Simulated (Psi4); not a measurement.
# MoH2O4 (molybdic acid): revPBE/def2-SVP (core potential)

Aim: the vertical ionisation energy of MoH2O4 (molybdic acid) at revPBE/def2-SVP (core potential), from 2 runs. 

The results are computed with Psi4 1.11.

4 further runs of the same task are left out: 2 that didn't finish, 2 set aside as unsound or not needed.

## (1) The structure to begin with

MoH2O4 has 7 atoms, charge 0, and is taken as a singlet. As SMILES, `[O]=[Mo](=[O])([OH])[OH]`. The coordinates come from a PBE0-D4/def2-TZVP relaxation. This is one conformer, not always the lowest.

Bond lengths: O1–Mo2 1.675 Å, Mo2–O3 1.675 Å, Mo2–O4 1.869 Å, Mo2–O5 1.869 Å, O4–H6 0.961 Å, O5–H7 0.961 Å. Angles: O1–Mo2–O3 109.2°, O1–Mo2–O4 108.8°, O1–Mo2–O5 110.0°, O3–Mo2–O4 110.0°, O3–Mo2–O5 108.8°, O4–Mo2–O5 110.1°, Mo2–O4–H6 123.2°, Mo2–O5–H7 123.3°.

## (2) Energy and forces at revPBE/def2-SVP (core potential)

Input file input.dat:

```
memory 2200 MB

molecule geom {
  O      0.052590    -1.899690    -0.237080
  Mo     0.095070    -0.287340     0.216430
  O      0.633380    -0.173900     1.799000
  O     -1.628350     0.423020     0.074620
  O      1.271080     0.657000    -0.888140
  H     -2.030050     0.970480     0.754330
  H      1.606280     0.310450    -1.719170
  symmetry c1
}

set globals {
  basis def2-SVP
  reference rks
  puream true
  e_convergence 1e-09
  d_convergence 1e-08
  scf_type pk
  dft_radial_points 99
  dft_spherical_points 590
}

energy_value = gradient('revpbe')
print_variables()
```

Command:

```bash
$ psi4 -i input.dat -o output.dat -n 1
```

output.dat:

```text
[...]
    !!!  WARNING: ECP capability is in beta. Please check occupations closely.  !!!
[...]
  Running in c1 symmetry.
[...]
  Nuclear repulsion =  226.529775144928550
[...]
  Multiplicity = 1
[...]
  Nalpha       = 24
  Nbeta        = 24
[...]
    Number of basis functions: 97
[...]
   @RKS iter   1:  -368.87230790859894    3.51391e-01   1.86121e-02 DIIS/ADIIS
[...]
   @RKS iter  15:  -370.21901680594937   -2.61480e-12   5.78646e-09 DIIS
[...]
    Orbital Energies [Eh]
    ---------------------
    Doubly Occupied:
       1A    -18.807834     2A    -18.807822     3A    -18.790201
       4A    -18.790198     5A     -2.542110     6A     -1.594505
       7A     -1.586801     8A     -1.578980     9A     -0.912884
      10A     -0.907769    11A     -0.828090    12A     -0.819068
      13A     -0.487329    14A     -0.483449    15A     -0.385331
      16A     -0.383588    17A     -0.376040    18A     -0.359442
      19A     -0.337554    20A     -0.306390    21A     -0.305433
      22A     -0.291702    23A     -0.288671    24A     -0.269488
[...]
  @RKS Final Energy:  -370.21901680594937
   => Energetics <=
    Nuclear Repulsion Energy =            226.5297751449285499
    One-Electron Energy =                -982.2978899478732728
    Two-Electron Energy =                 428.4126911969931939
    DFT Exchange-Correlation Energy =     -42.8635931999978226
    Empirical Dispersion Energy =           0.0000000000000000
    VV10 Nonlocal Energy =                  0.0000000000000000
    Total Energy =                       -370.2190168059493658
[...]
 Multipole Moments:
 ------------------------------------------------------------------------------------
     Multipole            Electronic (a.u.)      Nuclear  (a.u.)        Total (a.u.)
 ------------------------------------------------------------------------------------
 L = 1.  Multiply by 2.5417464519 to convert [e a0] to [Debye]
 Dipole X            :          0.8879584           -1.1409003           -0.2529420
 Dipole Y            :         -2.6831218            3.4477678            0.7646460
 Dipole Z            :          2.0208023           -2.5967996           -0.5759973
 Magnitude           :                                                    0.9901697
[...]
  -Total Gradient:
     Atom            X                  Y                   Z
    ------   -----------------  -----------------  -----------------
       1        0.000695492294     0.030123543366     0.008145589671
       2        0.004986533561    -0.015064249114     0.011337049458
       3       -0.010068243745    -0.001785653073    -0.029481786205
       4        0.007676127523     0.002930762114     0.011088614095
       5       -0.004537076386    -0.012430739010    -0.003939998264
       6        0.006632751551    -0.008662519418    -0.010213433183
       7       -0.005386239423     0.004891287922     0.013062408715
[...]
```

Run time: 17 s. Hardware: 1 thread of Intel Xeon 6975P-C (Granite Rapids), shared host; peak memory 1.2 GiB.

## (3) The doublet cation, same level

Input file run.py:

```python
import psi4

psi4.set_memory('2200 MB')
psi4.set_num_threads(1)
psi4.set_output_file('run.log', False)

mol = psi4.geometry("""
1 2
O
Mo 1 1.675455
O 2 1.675462 1 109.20653
O 2 1.869465 1 108.76955 3 -120.06705
O 2 1.869452 1 110.00701 3 119.30591
H 4 0.960771 2 123.2499 1 134.28095
H 5 0.960764 2 123.25297 1 14.71854
units angstrom
symmetry c1
no_reorient
no_com
""")

options = {'basis': 'def2-SVP', 'reference': 'uks', 'puream': True, 'e_convergence': 1e-09, 'd_convergence': 1e-08, 'scf_type': 'pk', 'dft_radial_points': 99, 'dft_spherical_points': 590, 'maxiter': 100}
psi4.set_options(options)

e_tot, wfn = psi4.gradient("revpbe", return_wfn=True)
psi4.oeprop(wfn, "DIPOLE", "MAYER_INDICES", "LOWDIN_CHARGES", title="REVPBE")
print('gradient / Eh bohr^-1')
print(e_tot.np.round(6))
print(f'energy = {wfn.energy():.10f} Eh')
```

Command:

```bash
$ python run.py
```

run.log (excerpt; [...] marks lines left out):

```text
[...]
    !!!  WARNING: ECP capability is in beta. Please check occupations closely.  !!!
[...]
  Running in c1 symmetry.
[...]
  Nuclear repulsion =  226.529775718875555
[...]
  Multiplicity = 2
[...]
  Nalpha       = 24
  Nbeta        = 23
[...]
    Number of basis functions: 97
[...]
   @UKS iter   1:  -368.65296371017564    4.60564e-01   1.66699e-02 ADIIS/DIIS
[...]
   @UKS iter  25:  -369.81973586117806   -1.59162e-12   6.18784e-10 DIIS
[...]
   @S^2 Observed:                7.617008484E-01
[...]
  @UKS Final Energy:  -369.81973586117806
   => Energetics <=
    Nuclear Repulsion Energy =            226.5297757188755554
    One-Electron Energy =                -969.8149819618383844
    Two-Electron Energy =                 415.9375027538548011
    DFT Exchange-Correlation Energy =     -42.4720323720699966
    Empirical Dispersion Energy =           0.0000000000000000
    VV10 Nonlocal Energy =                  0.0000000000000000
    Total Energy =                       -369.8197358611780601
[...]
  -Total Gradient:
     Atom            X                  Y                   Z
    ------   -----------------  -----------------  -----------------
       1        0.003105758007     0.004013026840     0.053325204523
       2        0.000001967841    -0.054078134788    -0.038432867430
       3       -0.003106640043     0.051671514130    -0.013750618968
       4       -0.016817767994    -0.006159033630     0.018002544074
       5        0.016819179356     0.014979802690    -0.011741497953
       6        0.019144012036     0.005355101535    -0.018565548807
       7       -0.019146459109    -0.015776867785     0.011166913525
[...]
 Multipole Moments:
 ------------------------------------------------------------------------------------
     Multipole            Electronic (a.u.)      Nuclear  (a.u.)        Total (a.u.)
 ------------------------------------------------------------------------------------
 L = 1.  Multiply by 2.5417464519 to convert [e a0] to [Debye]
 Dipole X            :          0.0004327           -0.0004625           -0.0000298
 Dipole Y            :         -3.0288429            3.6392727            0.6104299
 Dipole Z            :         -2.1523400            2.5860806            0.4337406
 Magnitude           :                                                    0.7488362
[...]
```

The script printed:

```text
gradient / Eh bohr^-1
[[ 3.1060e-03  4.0130e-03  5.3325e-02]
 [ 2.0000e-06 -5.4078e-02 -3.8433e-02]
 [-3.1070e-03  5.1672e-02 -1.3751e-02]
 [-1.6818e-02 -6.1590e-03  1.8003e-02]
 [ 1.6819e-02  1.4980e-02 -1.1741e-02]
 [ 1.9144e-02  5.3550e-03 -1.8566e-02]
 [-1.9146e-02 -1.5777e-02  1.1167e-02]]
energy = -369.8197358612 Eh
```

Wall time 31 s (1 thread of Intel Xeon 6975P-C (Granite Rapids), shared host); peak memory 1.2 GiB.

## (4) What came out

Level: revPBE/def2-SVP (core potential).

| quantity | value |
| --- | --- |
| singlet MoH2O4: total energy | -370.21902 Eh |
| singlet MoH2O4: dipole moment | 2.52 D |
| singlet MoH2O4: HOMO energy | -7.33 eV |
| singlet MoH2O4: LUMO energy | -2.73 eV |
| singlet MoH2O4: HOMO–LUMO gap | 4.60 eV |
| singlet MoH2O4: largest force on an atom | 1.605 eV/Å |
| doublet cation: total energy | -369.81974 Eh |
| doublet cation: HOMO energy (highest over α and β) | -14.42 eV |
| doublet cation: LUMO energy (lowest over α and β) | -14.27 eV |
| doublet cation: ⟨S²⟩ | 0.762 |
| doublet cation: largest force on an atom | 3.412 eV/Å |
| vertical ionisation energy (to the doublet cation) | 10.865 eV |

**Reading.** Removing an electron at fixed nuclei costs 10.86 eV (1048 kJ/mol). The largest force (singlet MoH2O4) is 1.61 eV/Å: the shape isn't a stationary point for this species at this level. −ε(HOMO) before ionisation, 7.33 eV, is 3.53 eV below this ionisation energy.
